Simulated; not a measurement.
# C2H6BF: molecular dynamics

Purpose: to follow the molecule's vibrations and see whether its bonds hold. The start is relaxed first. Runs: 150 steps of 0.25 fs under a Nosé-Hoover thermostat at 400 K; 150 steps of 0.5 fs at constant energy, with velocities drawn for 700 K. SMILES of the start: CB(C)F.

Program: an electronic-structure code. Level of theory: RKS B3LYP-D4/def2-SVP. These are calculated values, not measurements.

## (1) The starting structure

Bond lengths: B1–C2 1.600 Å, C2–H3 1.110 Å, C2–H4 1.110 Å, C2–H5 1.110 Å, B1–C6 1.600 Å, C6–H7 1.110 Å, C6–H8 1.110 Å, C6–H9 1.110 Å, B1–F10 1.320 Å. Angles (14 of 15 angles, heavy atoms first): C2–B1–C6 120.0°, C2–B1–F10 120.0°, C6–B1–F10 120.0°, B1–C2–H3 109.5°, B1–C2–H4 109.5°, B1–C2–H5 109.5°, B1–C6–H7 109.5°, B1–C6–H8 109.5°, B1–C6–H9 109.5°, H3–C2–H4 109.4°, H3–C2–H5 109.4°, H4–C2–H5 109.4°, H7–C6–H8 109.4°, H7–C6–H9 109.4°.

Coordinates:

```xyz
10

B     0.0000    0.0000    0.0000
C     0.0000    0.0000    1.6000
H    -0.9996   -0.3092    1.9705
H     0.7676   -0.7111    1.9705
H     0.2320    1.0203    1.9705
C     1.3856    0.0000   -0.8000
H     1.7152   -1.0462   -0.9702
H     1.2491    0.5080   -1.7774
H     2.1552    0.5381   -0.2082
F    -1.1431    0.0000   -0.6600
```

## (2) Relaxing the start

Input file input.yaml:

```yaml
crystal:
  periodic: [false, false, false]
  atoms:
    - { symbol: B, position_ang: [0.0, 0.0, 0.0] }
    - { symbol: C, position_ang: [0.0, 0.0, 1.6] }
    - { symbol: H, position_ang: [-0.9996, -0.3092, 1.9705] }
    - { symbol: H, position_ang: [0.7676, -0.7111, 1.9705] }
    - { symbol: H, position_ang: [0.232, 1.0203, 1.9705] }
    - { symbol: C, position_ang: [1.3856, 0.0, -0.8] }
    - { symbol: H, position_ang: [1.7152, -1.0462, -0.9702] }
    - { symbol: H, position_ang: [1.2491, 0.508, -1.7774] }
    - { symbol: H, position_ang: [2.1552, 0.5381, -0.2082] }
    - { symbol: F, position_ang: [-1.1431, 0.0, -0.66] }
basis:
  gaussian: { orbitals: def2-SVP }
hamiltonian:
  xc: b3lyp
  dispersion: d4
relax:
  f_tol: 0.02
  max_steps: 40
```

On the command line:

```sh
$ dft run input.yaml --threads 2 --pin off --max-ram 3072MiB --backend cpu --events-out ev --progress --plain --runs-dir out
```

Output, shortened:

```text
Warning: RAYON_NUM_THREADS=2 ignored (pool sized by the plan → 2); use --threads N
[...]
Functional definition: B3LYP
[...]
962 factors; integrals over basis functions are off by at most 4.3e-4 eV
[...]
mean field -5563.22726177 eV, -204.4448309793 hartree, gradient 8.2e-5 eV, S^2 0.000000; 0 other end points of the search recorded, 0 dependent functions left out
[...]
reference -5563.22748039 eV, -204.4448390132 hartree; 16, 16 occupied and 70, 70 virtual orbitals, 962 factors
relax step   1: F+E_penalty+E_count = -5563.43994931 eV  Δ(F+E_penalty+E_count) = +0.000e0 eV  max|allowed force component| = 1.439e0 eV/Å  Δτ_max = 0.0000 Å  (23 SCF iters, accepted)
[...]
relax step   3: F+E_penalty+E_count = -5563.51616641 eV  Δ(F+E_penalty+E_count) = -1.196e-2 eV  max|allowed force component| = 1.034e-1 eV/Å  Δτ_max = 0.0213 Å  (24 SCF iters, accepted)
[...]
relax step   5: F+E_penalty+E_count = -5563.51777784 eV  Δ(F+E_penalty+E_count) = -8.920e-4 eV  max|allowed force component| = 3.012e-2 eV/Å  Δτ_max = 0.0430 Å  (23 SCF iters, accepted)
[...]
relax step   7: F+E_penalty+E_count = -5563.51826622 eV  Δ(F+E_penalty+E_count) = -3.319e-4 eV  max|allowed force component| = 3.504e-2 eV/Å  Δτ_max = 0.0165 Å  (23 SCF iters, accepted)
[...]
relax step   8: F+E_penalty+E_count = -5563.51829351 eV  Δ(F+E_penalty+E_count) = -2.730e-5 eV  max|allowed force component| = 2.436e-2 eV/Å  Δτ_max = 0.0090 Å  (20 SCF iters, accepted)
[...]
relax step   9: F+E_penalty+E_count = -5563.51843175 eV  Δ(F+E_penalty+E_count) = -1.382e-4 eV  max|allowed force component| = 2.849e-3 eV/Å  Δτ_max = 0.0121 Å  (23 SCF iters, accepted)
962 factors; integrals over basis functions are off by at most 4.0e-4 eV
[...]
mean field -5563.30625741 eV, -204.4477340153 hartree, gradient 4.4e-5 eV, S^2 0.000000; 1 other end points of the search recorded, 0 dependent functions left out
[...]
reference -5563.30647590 eV, -204.4477420448 hartree; 16, 16 occupied and 70, 70 virtual orbitals, 962 factors
Total energy: -5563.51865024 eV, -204.4555393080 hartree
Atom 0 at     0.049379     0.016749     0.028980 Å, force     0.002849     0.000112     0.002071 eV/Å
Atom 1 at    -0.019783    -0.024063     1.597015 Å, force     0.001824    -0.000291    -0.002220 eV/Å
Atom 2 at    -0.979758    -0.403765     1.979456 Å, force    -0.000807    -0.000556     0.000804 eV/Å
Atom 3 at     0.809703    -0.593552     2.045915 Å, force     0.000571     0.001265    -0.000189 eV/Å
Atom 4 at     0.089013     1.015699     1.963211 Å, force    -0.001601    -0.000959    -0.000431 eV/Å
Atom 5 at     1.378206     0.015324    -0.807767 Å, force    -0.000547     0.000280     0.002290 eV/Å
Atom 6 at     1.637560    -1.040785    -1.018802 Å, force    -0.000984     0.000547    -0.000031 eV/Å
Atom 7 at     1.270668     0.516636    -1.782469 Å, force     0.000105    -0.000422    -0.001273 eV/Å
Atom 8 at     2.234738     0.442753    -0.263469 Å, force     0.000204    -0.000831    -0.000034 eV/Å
Atom 9 at    -1.107727     0.054904    -0.646369 Å, force    -0.001614     0.000855    -0.000986 eV/Å
Dipole moment:     0.237177    -0.008497     0.135764 e Å
```

Run time: 18 s. Hardware: 2 threads of INTEL XEON PLATINUM 8581C at 2.10GHz (Emerald Rapids), shared host; peak memory 0.19 GiB.

Step by step:

```csv
step,energy from step 1 (eV),largest force component (eV/Å)
1,0.0000,1.4386
2,-0.0643,0.5620
3,-0.0762,0.1034
4,-0.0769,0.0909
5,-0.0778,0.0301
6,-0.0780,0.0942
7,-0.0783,0.0350
8,-0.0783,0.0244
9,-0.0785,0.0028
```

Step 1 is the start.

After: Bond lengths: B1–C2 1.570 Å, C2–H3 1.101 Å, C2–H4 1.102 Å, C2–H5 1.108 Å, B1–C6 1.570 Å, C6–H7 1.108 Å, C6–H8 1.101 Å, C6–H9 1.101 Å, B1–F10 1.340 Å. Angles (14 of 15 angles, heavy atoms first): C2–B1–C6 124.7°, C2–B1–F10 117.8°, C6–B1–F10 117.5°, B1–C2–H3 113.2°, B1–C2–H4 112.8°, B1–C2–H5 107.5°, B1–C6–H7 107.5°, B1–C6–H8 112.9°, B1–C6–H9 113.2°, H3–C2–H4 109.7°, H3–C2–H5 107.1°, H4–C2–H5 106.1°, H7–C6–H8 106.8°, H7–C6–H9 106.4°.

## (3) Run 1

150 steps of 0.25 fs under a Nosé-Hoover thermostat at 400 K, from the relaxed start.

Input file input.yaml:

```yaml
crystal:
  periodic: [false, false, false]
  atoms:
    - { symbol: B, position_ang: [0.049379, 0.016749, 0.02898] }
    - { symbol: C, position_ang: [-0.019783, -0.024063, 1.597015] }
    - { symbol: H, position_ang: [-0.979758, -0.403765, 1.979456] }
    - { symbol: H, position_ang: [0.809703, -0.593552, 2.045915] }
    - { symbol: H, position_ang: [0.089013, 1.015699, 1.963211] }
    - { symbol: C, position_ang: [1.378206, 0.015324, -0.807767] }
    - { symbol: H, position_ang: [1.63756, -1.040785, -1.018802] }
    - { symbol: H, position_ang: [1.270668, 0.516636, -1.782469] }
    - { symbol: H, position_ang: [2.234738, 0.442753, -0.263469] }
    - { symbol: F, position_ang: [-1.107727, 0.054904, -0.646369] }
basis:
  gaussian: { orbitals: def2-SVP }
hamiltonian:
  xc: b3lyp
  dispersion: d4
md:
  timestep: 0.25
  n_steps: 150
  ensemble: nvt_nose_hoover
  temperature: 400.0
  initial_velocities: maxwell_boltzmann
  seed: 641878
```

On the command line:

```sh
$ dft run input.yaml --threads 2 --pin off --max-ram 3072MiB --backend cpu --events-out ev --progress --plain --runs-dir out
```

Output, shortened:

```text
Warning: RAYON_NUM_THREADS=2 ignored (pool sized by the plan → 2); use --threads N
[...]
[... 1 set-up line as earlier in the session ...]
[...]
960 factors; integrals over basis functions are off by at most 4.2e-4 eV
[...]
mean field -5563.30625543 eV, -204.4477339428 hartree, gradient 1.7e-5 eV, S^2 0.000000; 0 other end points of the search recorded, 0 dependent functions left out
[...]
reference -5563.30647399 eV, -204.4477419746 hartree; 16, 16 occupied and 70, 70 virtual orbitals, 960 factors
md step     0: t =     0.00 fs  T =   400.0 K  F+E_penalty+E_count = -5563.51842978 eV  E_kin = 0.413632 eV  conserved = -5563.10479778 eV  (24 SCF iters)
[...]
md step    18: t =     4.50 fs  T =   178.6 K  F+E_penalty+E_count = -5563.28895005 eV  E_kin = 0.184702 eV  conserved = -5563.10434839 eV  (24 SCF iters)
[...]
md step    36: t =     9.00 fs  T =   155.9 K  F+E_penalty+E_count = -5563.26474827 eV  E_kin = 0.161246 eV  conserved = -5563.10399183 eV  (21 SCF iters)
[...]
md step    54: t =    13.50 fs  T =   196.2 K  F+E_penalty+E_count = -5563.30495927 eV  E_kin = 0.202912 eV  conserved = -5563.10394455 eV  (21 SCF iters)
[...]
md step    72: t =    18.00 fs  T =   117.2 K  F+E_penalty+E_count = -5563.22213941 eV  E_kin = 0.121210 eV  conserved = -5563.10414375 eV  (22 SCF iters)
md step    73: t =    18.25 fs  T =    99.5 K  F+E_penalty+E_count = -5563.20364857 eV  E_kin = 0.102865 eV  conserved = -5563.10404600 eV  (23 SCF iters)
md step    74: t =    18.50 fs  T =    85.3 K  F+E_penalty+E_count = -5563.18890459 eV  E_kin = 0.088252 eV  conserved = -5563.10395598 eV  (22 SCF iters)
```

## (4) More of the same log: dynamics from the start

Output, continued, shortened:

```text
md step    75: t =    18.75 fs  T =    76.2 K  F+E_penalty+E_count = -5563.17935472 eV  E_kin = 0.078812 eV  conserved = -5563.10388328 eV  (22 SCF iters)
[...]
md step    94: t =    23.50 fs  T =   240.1 K  F+E_penalty+E_count = -5563.34692044 eV  E_kin = 0.248330 eV  conserved = -5563.10411847 eV  (25 SCF iters)
[...]
md step   113: t =    28.25 fs  T =   205.6 K  F+E_penalty+E_count = -5563.30848428 eV  E_kin = 0.212644 eV  conserved = -5563.10433844 eV  (25 SCF iters)
[...]
md step   132: t =    33.00 fs  T =   250.2 K  F+E_penalty+E_count = -5563.35240674 eV  E_kin = 0.258725 eV  conserved = -5563.10459454 eV  (24 SCF iters)
[...]
md step   149: t =    37.25 fs  T =   285.2 K  F+E_penalty+E_count = -5563.38492088 eV  E_kin = 0.294907 eV  conserved = -5563.10445900 eV  (24 SCF iters)
[...]
Atom 0 at     0.058763     0.034254     0.034448 Å, force     0.197991    -0.443941     0.221773 eV/Å
Atom 1 at    -0.023909    -0.011256     1.590565 Å, force    -0.283554     0.377383     0.739217 eV/Å
Atom 2 at    -0.823604    -0.694567     1.938207 Å, force     0.201995    -0.155392    -0.146209 eV/Å
Atom 3 at     0.937740    -0.275505     2.078152 Å, force    -0.355668     0.181080    -0.033272 eV/Å
Atom 4 at    -0.396475     0.973767     1.989028 Å, force     0.481699    -0.349594    -0.258112 eV/Å
Atom 5 at     1.362071    -0.012302    -0.812241 Å, force     1.207031    -0.774725    -0.897241 eV/Å
Atom 6 at     1.553130    -1.057992    -1.264257 Å, force    -0.465734     1.055176     0.702719 eV/Å
Atom 7 at     1.236219     0.621093    -1.731660 Å, force     0.362913    -0.113994     0.621545 eV/Å
Atom 8 at     2.302127     0.213696    -0.226466 Å, force    -0.759077     0.100478    -0.639188 eV/Å
Atom 9 at    -1.086845     0.062615    -0.635101 Å, force    -0.587596     0.123528    -0.311231 eV/Å
Dipole moment:     0.200239    -0.008058     0.119665 e Å
```

It took 2.6 min on 2 threads of INTEL XEON PLATINUM 8581C at 2.10GHz (Emerald Rapids), shared host; peak memory 0.18 GiB.

## (5) What the atoms did

One step in 6; energies are changes from step 0:

```csv
time (fs),T (K),potential energy change (meV/atom),conserved energy change (meV/atom)
0.0,400,0.0,0.00
1.5,283,12.1,0.05
3.0,156,25.3,0.09
4.5,179,22.9,0.05
6.0,172,23.6,0.04
7.5,95,31.6,0.08
9.0,156,25.4,0.08
10.5,332,7.1,0.01
12.0,315,9.0,0.03
13.5,196,21.3,0.09
15.0,211,19.8,0.05
16.5,220,18.9,0.03
18.0,117,29.6,0.07
19.5,88,32.7,0.09
21.0,242,16.8,0.03
22.5,293,11.6,0.02
24.0,221,19.1,0.08
25.5,248,16.5,0.05
27.0,270,14.2,0.03
28.5,186,23.0,0.05
30.0,102,31.8,0.09
31.5,172,24.6,0.05
33.0,250,16.6,0.02
34.5,204,21.5,0.07
36.0,230,19.0,0.06
37.5,289,12.9,0.03
```

time (fs), T (K) and a bar:
```
      0.0        400 ##############################
      1.8        253 ################
      3.2        152 ######
      5.0        189 ##########
      6.5        147 ######
      8.2         97 #
      9.8        251 ################
     11.5        347 #########################
     13.0        225 #############
     14.8        202 ###########
     16.2        227 #############
     18.0        117 ###
     19.5         88 
     21.2        266 #################
     22.8        282 ###################
     24.5        218 #############
     26.0        265 #################
     27.8        240 ###############
     29.2        131 ####
     31.0        133 ####
     32.5        241 ###############
     34.2        212 ############
     35.8        218 #############
     37.5        289 ###################
```

## (6) Snapshots as a file

Positions (Å) and forces (eV/Å):

```xyz
10
time_fs=4.8 T=185 dE=0.2232
B     0.034    0.038    0.011    1.163   -0.381    1.269
C    -0.019   -0.031    1.604   -0.325    0.392    0.076
H    -0.961   -0.493    1.984    0.219    0.518   -0.123
H     0.801   -0.517    2.148    0.320   -0.314   -0.399
H     0.088    1.026    1.971   -0.494   -0.356   -0.154
C     1.369    0.009   -0.799    1.663   -0.097   -0.959
H     1.609   -1.070   -1.090   -0.183    0.864    0.544
H     1.395    0.523   -1.775   -0.730   -0.018   -0.189
H     2.303    0.463   -0.359   -0.749   -0.703    0.426
F    -1.103    0.052   -0.644   -0.884    0.094   -0.491
10
time_fs=9.5 T=218 dE=0.1892
B     0.040    0.051    0.016    0.944   -0.556    0.880
C    -0.022   -0.032    1.611    1.282   -0.481   -0.127
H    -0.928   -0.501    1.976   -0.609   -0.134    0.176
H     0.853   -0.504    2.169   -0.724    0.332   -0.948
H    -0.004    1.000    1.961   -0.204    0.625    0.243
C     1.381    0.005   -0.806   -0.749    1.526   -1.188
H     1.558   -1.011   -1.079    0.229   -1.511   -0.156
H     1.379    0.526   -1.797   -0.487   -0.137    0.382
H     2.278    0.373   -0.351    0.761    0.195    0.965
F    -1.106    0.050   -0.647   -0.443    0.142   -0.228
10
time_fs=14.0 T=187 dE=0.2231
B     0.061    0.054    0.036   -0.389   -0.557   -0.282
C    -0.015   -0.035    1.614   -2.419    1.580   -0.628
H    -0.967   -0.512    1.985    0.760    0.098   -0.349
H     0.839   -0.467    2.055    1.371   -0.636    0.850
H    -0.127    1.040    1.980    0.359   -0.829   -0.238
C     1.389    0.017   -0.827    0.686   -1.702    1.509
H     1.534   -1.117   -1.068   -0.225    1.503    0.279
H     1.273    0.518   -1.779    0.283    0.430   -0.493
H     2.318    0.296   -0.211   -1.079   -0.073   -1.049
F    -1.114    0.050   -0.651    0.653    0.186    0.401
10
time_fs=18.8 T=76 dE=0.3391
B     0.076    0.047    0.052   -1.099   -0.161   -1.253
C    -0.030   -0.021    1.610    1.954   -0.893   -0.230
H    -0.915   -0.535    1.947   -0.502   -0.766    0.204
H     0.950   -0.483    2.029   -1.571    0.818   -0.216
H    -0.193    0.983    1.975    0.359    0.887    0.388
C     1.400    0.010   -0.832   -2.567    0.898    0.027
H     1.479   -1.037   -1.026    0.152   -1.429   -0.644
H     1.220    0.562   -1.796    0.709   -0.316    0.759
H     2.232    0.227   -0.211    1.407    0.859    0.271
F    -1.115    0.051   -0.652    1.157    0.103    0.694
10
time_fs=23.5 T=240 dE=0.1715
B     0.072    0.036    0.045   -0.796    0.265   -0.713
C    -0.027   -0.015    1.601   -2.093    0.600   -0.328
H    -0.895   -0.660    1.924    0.586    0.579   -0.147
H     0.862   -0.390    2.008    1.691   -0.700    1.010
H    -0.183    1.022    2.017    0.013   -0.637   -0.286
C     1.380    0.007   -0.827    0.569   -1.218    1.697
H     1.447   -1.105   -1.082    0.196    1.005    0.008
H     1.294    0.580   -1.729    0.022    0.395   -0.895
H     2.308    0.287   -0.236   -0.809   -0.301   -0.691
F    -1.105    0.054   -0.645    0.620    0.013    0.345
10
time_fs=28.0 T=224 dE=0.1912
B     0.054    0.031    0.026    0.520    0.409    0.637
C    -0.040   -0.006    1.592    2.057   -0.700    0.615
H    -0.814   -0.709    1.893   -0.581    0.053    0.345
H     0.931   -0.361    2.102   -1.061    0.310   -0.803
H    -0.176    0.994    2.025   -0.494    0.157   -0.024
C     1.363   -0.005   -0.805    0.663    0.468   -1.662
H     1.455   -1.068   -1.151    0.195    0.367    0.133
H     1.375    0.623   -1.752   -0.564   -0.656    0.653
H     2.302    0.314   -0.339    0.019   -0.376    0.579
F    -1.088    0.057   -0.635   -0.754   -0.032   -0.473
10
time_fs=32.8 T=248 dE=0.1681
B     0.045    0.032    0.018    1.327    0.063    1.394
C    -0.030   -0.007    1.589   -0.475   -0.211    0.181
H    -0.811   -0.729    1.914   -0.003    0.368   -0.025
H     0.884   -0.303    2.091    0.658   -0.229    0.051
H    -0.262    0.984    2.023   -0.287   -0.014   -0.169
C     1.354   -0.012   -0.802    0.903    0.394   -0.441
H     1.507   -1.002   -1.219    0.016   -0.879    0.010
H     1.354    0.583   -1.706   -0.508    0.602   -0.653
H     2.304    0.277   -0.339    0.003   -0.144    0.630
F    -1.079    0.059   -0.630   -1.635    0.050   -0.979
10
time_fs=37.5 T=289 dE=0.1293
B     0.059    0.034    0.034    0.198   -0.444    0.222
C    -0.024   -0.011    1.591   -0.284    0.377    0.739
H    -0.824   -0.695    1.938    0.202   -0.155   -0.146
H     0.938   -0.276    2.078   -0.356    0.181   -0.033
H    -0.397    0.974    1.989    0.482   -0.350   -0.258
C     1.362   -0.012   -0.812    1.207   -0.775   -0.897
H     1.553   -1.058   -1.264   -0.466    1.055    0.703
H     1.236    0.621   -1.732    0.363   -0.114    0.622
H     2.302    0.214   -0.227   -0.759    0.101   -0.639
F    -1.087    0.063   -0.635   -0.588    0.123   -0.311
```

On run 1: Against a set 400 K the second half averages 212 K with a spread of 61 K; 20 meV/atom has gone into potential energy, and a thermostat that acts over some 100 fs has not made it up in 38 fs. The conserved energy strays from its start by at most 0.10 meV/atom, 0.4 % of the mean kinetic energy, so a step of 0.25 fs is short enough over this time. The bonding pattern survives the run.

## (7) Run 2

150 steps of 0.5 fs at constant energy, with velocities drawn for 700 K, from the relaxed start.

Changes to input.yaml since step 3:

```diff
@@ -19,7 +19,7 @@
 md:
-  timestep: 0.25
+  timestep: 0.5
   n_steps: 150
-  ensemble: nvt_nose_hoover
-  temperature: 400.0
+  ensemble: nve
+  temperature: 700.0
   initial_velocities: maxwell_boltzmann
-  seed: 641878
+  seed: 774584
```

On the command line:

```sh
$ dft run input.yaml --threads 2 --pin off --max-ram 3072MiB --backend cpu --events-out ev --progress --plain --runs-dir out
```

Output, shortened:

```text
Warning: RAYON_NUM_THREADS=2 ignored (pool sized by the plan → 2); use --threads N
[...]
[... 1 set-up line as earlier in the session ...]
[...]
960 factors; integrals over basis functions are off by at most 4.2e-4 eV
[...]
mean field -5563.30625543 eV, -204.4477339428 hartree, gradient 1.7e-5 eV, S^2 0.000000; 0 other end points of the search recorded, 0 dependent functions left out
[...]
reference -5563.30647399 eV, -204.4477419746 hartree; 16, 16 occupied and 70, 70 virtual orbitals, 960 factors
md step     0: t =     0.00 fs  T =   700.0 K  F+E_penalty+E_count = -5563.51842978 eV  E_kin = 0.723856 eV  conserved = -5562.79457379 eV  (24 SCF iters)
[...]
md step    18: t =     9.00 fs  T =   298.6 K  F+E_penalty+E_count = -5563.09902641 eV  E_kin = 0.308738 eV  conserved = -5562.79028798 eV  (24 SCF iters, 3 dispersion substeps)
[...]
md step    36: t =    18.00 fs  T =   192.1 K  F+E_penalty+E_count = -5562.98939572 eV  E_kin = 0.198687 eV  conserved = -5562.79070838 eV  (24 SCF iters, 3 dispersion substeps)
[...]
md step    54: t =    27.00 fs  T =   347.7 K  F+E_penalty+E_count = -5563.15204970 eV  E_kin = 0.359568 eV  conserved = -5562.79248209 eV  (23 SCF iters, 3 dispersion substeps)
[...]
md step    72: t =    36.00 fs  T =   402.9 K  F+E_penalty+E_count = -5563.20781643 eV  E_kin = 0.416668 eV  conserved = -5562.79114837 eV  (23 SCF iters, 3 dispersion substeps)
md step    73: t =    36.50 fs  T =   425.2 K  F+E_penalty+E_count = -5563.23143920 eV  E_kin = 0.439725 eV  conserved = -5562.79171438 eV  (23 SCF iters, 3 dispersion substeps)
md step    74: t =    37.00 fs  T =   444.5 K  F+E_penalty+E_count = -5563.25185641 eV  E_kin = 0.459688 eV  conserved = -5562.79216855 eV  (25 SCF iters, 3 dispersion substeps)
```

## (8) The log goes on: dynamics from the start

The log, continued, shortened:

```text
md step    75: t =    37.50 fs  T =   453.7 K  F+E_penalty+E_count = -5563.26158247 eV  E_kin = 0.469124 eV  conserved = -5562.79245846 eV  (24 SCF iters, 3 dispersion substeps)
[...]
md step    94: t =    47.00 fs  T =   473.3 K  F+E_penalty+E_count = -5563.28108651 eV  E_kin = 0.489380 eV  conserved = -5562.79170627 eV  (24 SCF iters, 3 dispersion substeps)
[...]
md step   113: t =    56.50 fs  T =   267.8 K  F+E_penalty+E_count = -5563.06705819 eV  E_kin = 0.276925 eV  conserved = -5562.79013358 eV  (25 SCF iters, 3 dispersion substeps)
[...]
md step   132: t =    66.00 fs  T =   305.6 K  F+E_penalty+E_count = -5563.10866182 eV  E_kin = 0.316051 eV  conserved = -5562.79261049 eV  (25 SCF iters, 3 dispersion substeps)
[...]
Atom 0 at     0.069722    -0.070536     0.028825 Å, force     1.034889     0.778028     0.406612 eV/Å
Atom 1 at    -0.074287     0.034924     1.619435 Å, force     1.315346     0.225776    -1.758900 eV/Å
Atom 2 at    -0.957332    -0.473409     1.898923 Å, force    -1.637267    -0.141823     0.752120 eV/Å
Atom 3 at     0.718545    -0.287370     2.260886 Å, force     1.069752    -0.812199     0.286730 eV/Å
Atom 4 at    -0.028887     1.112265     1.804205 Å, force    -0.835463     0.509746     0.096714 eV/Å
Atom 5 at     1.422420     0.012293    -0.863088 Å, force    -1.314870     0.660444     0.176140 eV/Å
Atom 6 at     1.327060    -0.716302    -1.688293 Å, force     0.163461     0.103150    -0.070034 eV/Å
Atom 7 at     1.397784     1.067905    -1.347893 Å, force     0.372965    -1.431667     0.711944 eV/Å
Atom 8 at     2.339902    -0.203616    -0.278837 Å, force    -0.181511     0.373129    -0.318298 eV/Å
Atom 9 at    -1.098744     0.039349    -0.610897 Å, force     0.012699    -0.264583    -0.283029 eV/Å
Dipole moment:     0.203181    -0.011231     0.108773 e Å
```

Wall time 2.6 min (2 threads of INTEL XEON PLATINUM 8581C at 2.10GHz (Emerald Rapids), shared host); peak memory 0.18 GiB.

(Continued in part 2 of 2.)
